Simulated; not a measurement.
# CH5FOSi: rigid scan of one bond length, by script

How does the energy of CH5FOSi change as one bond is stretched? Wanted for CH5FOSi: a rigid scan of one bond length. SMILES: FCO[SiH3].

Computed with the Python package of the program. Level of theory: r2SCAN0/def2-SVP.

## (1) The structure

Bond lengths: F1–C2 1.345 Å, C2–O3 1.411 Å, O3–Si4 1.710 Å, C2–H5 1.098 Å, C2–H6 1.106 Å, Si4–H7 1.448 Å, Si4–H8 1.469 Å, Si4–H9 1.550 Å. Angles: F1–C2–O3 106.7°, F1–C2–H5 111.5°, F1–C2–H6 108.7°, O3–C2–H5 107.1°, O3–C2–H6 114.6°, H5–C2–H6 108.2°, C2–O3–Si4 116.0°, O3–Si4–H7 111.4°, O3–Si4–H8 108.7°, O3–Si4–H9 105.9°, H7–Si4–H8 111.4°, H7–Si4–H9 108.9°, H8–Si4–H9 110.5°.

No structure file is read: the coordinates are typed or built in the script.

## (2) The code

The input, run_scan.py:

```python
import dft as az
import numpy as np

mol = (
    az.Crystal.molecule()
    .atom("F", (-1.4529, 0.7409, 0.9146))
    .atom("C", (-0.5772, 1.2034, 0.0048))
    .atom("O", (-0.2745, 0.1245, -0.8523))
    .atom("Si", (0.6308, -1.1511, -0.162))
    .atom("H", (-1.0211, 1.9932, -0.6149))
    .atom("H", (0.2948, 1.6296, 0.5354))
    .atom("H", (1.7387, -0.6473, 0.6232))
    .atom("H", (1.0966, -2.034, -1.2403))
    .atom("H", (-0.3466, -1.9055, 0.7745))
)

symbols = [site.symbol for site in mol.cartesian_sites]
start = np.array([site.position_ang for site in mol.cartesian_sites])
axis = (start[7] - start[3]) / np.linalg.norm(start[7] - start[3])
moving = [7]
lengths, energies = [1.25, 1.35, 1.47, 1.62, 1.84, 2.2, 2.64, 3.23], []
for length in lengths:
    xyz = start.copy()
    xyz[moving] += (length - np.linalg.norm(start[7] - start[3])) * axis
    point = az.Crystal.molecule()
    for symbol, place in zip(symbols, xyz):
        point = point.atom(symbol, place.tolist())
    calculation = point.calculation().basis(gaussian="def2-SVP").functional("R2SCAN0").spin("collinear")
    rep = calculation.run(threads=1, backend="cpu").report
    energies.append(rep["free_energy_ev"])
    print(f"r = {length:6.3f} A  E = {energies[-1]:.5f} eV  <S^2> = {abs(rep['mean_field']['state']['spin_squared']):.3f}")

print("energy above the lowest point (eV):", [round(e - min(energies), 3) for e in energies])
```

## (3) The calls as engine input

The package turns the script's settings into the engine's input (first run):

```yaml
crystal:
  periodic: [false, false, false]
  atoms:
    - { symbol: F, position_ang: [-1.4529, 0.7409, 0.9146] }
    - { symbol: C, position_ang: [-0.5772, 1.2034, 0.0048] }
    - { symbol: O, position_ang: [-0.2745, 0.1245, -0.8523] }
    - { symbol: Si, position_ang: [0.6308, -1.1511, -0.162] }
    - { symbol: H, position_ang: [-1.0211, 1.9932, -0.6149] }
    - { symbol: H, position_ang: [0.2948, 1.6296, 0.5354] }
    - { symbol: H, position_ang: [1.7387, -0.6473, 0.6232] }
    - { symbol: H, position_ang: [1.02704314324667, -1.902158546956816, -1.079279908464758] }
    - { symbol: H, position_ang: [-0.3466, -1.9055, 0.7745] }
basis:
  gaussian:
    orbitals: def2-SVP
hamiltonian:
  xc: r2scan0
magnetization:
  spin_polarized: true
```

## (4) The run

Run with:

```
$ python run_scan.py
```

The program printed:

```text
r =  1.250 A  E = -13748.09318 eV  <S^2> = 0.000
r =  1.350 A  E = -13748.61058 eV  <S^2> = 0.000
r =  1.470 A  E = -13748.80106 eV  <S^2> = 0.000
r =  1.620 A  E = -13748.64185 eV  <S^2> = 0.000
r =  1.840 A  E = -13748.02151 eV  <S^2> = 0.000
r =  2.200 A  E = -13746.74045 eV  <S^2> = 0.000
r =  2.640 A  E = -13745.52758 eV  <S^2> = 0.502
r =  3.230 A  E = -13744.95130 eV  <S^2> = 0.849
energy above the lowest point (eV): [0.708, 0.19, 0.0, 0.159, 0.78, 2.061, 3.273, 3.85]
```

Wall time 84 s (1 thread of Arm Neoverse V2, shared host); peak memory 0.34 GiB.

## (5) What changed from run to run

The engine's inputs for some of the other runs:

Run 2, against run 1:

```diff
@@ -11 +11 @@
-    - { symbol: H, position_ang: [1.02704314324667, -1.902158546956816, -1.079279908464758] }
+    - { symbol: H, position_ang: [1.0587425947064038, -1.9622432307133613, -1.1526623011419388] }
```

Run 5, against run 1:

```diff
@@ -11 +11 @@
-    - { symbol: H, position_ang: [1.02704314324667, -1.902158546956816, -1.079279908464758] }
+    - { symbol: H, position_ang: [1.2140699068590983, -2.256658181120433, -1.512236025260124] }
```

Run 8, against run 1:

```diff
@@ -11 +11 @@
-    - { symbol: H, position_ang: [1.02704314324667, -1.902158546956816, -1.079279908464758] }
+    - { symbol: H, position_ang: [1.6546922821493952, -3.0918352853364124, -2.5322512834729345] }
```

## (6) The engine's runs

From the records of these 8 runs:

```
run  distance (Å)  energy from run 3 (eV)  <S²>  SCF cycles  CPU time (s)
  1          1.25                  0.7079  0.00          15             7
  2          1.35                  0.1905  0.00          15             7
  3          1.47                  0.0000  0.00          15             7
  4          1.62                  0.1592  0.00          15             7
  5          1.84                  0.7795  0.00          17           7.1
  6          2.20                  2.0606  0.00          26           9.6
  7          2.64                  3.2735  0.50          57            21
  8          3.23                  3.8498  0.85          46            17
```

## (7) Summary of results

| quantity | value |
| --- | --- |
| runs compared | 8 |
| range of energy | 3.850 eV |
| lowest point, distance (Å) | 1.47 |

In words: The curve has its lowest point inside the range, at 1.47. The ends stand 0.708 and 3.85 eV above it. The distance scanned is the script's pair 3, 7. <S²> moves from 0.00 to 0.85: along the scan the mean field breaks spin symmetry. What to keep in mind:
- The rest of the molecule is held rigid at a force-field or estimated start geometry, and the basis set is modest; single-reference methods fail as a bond breaks.
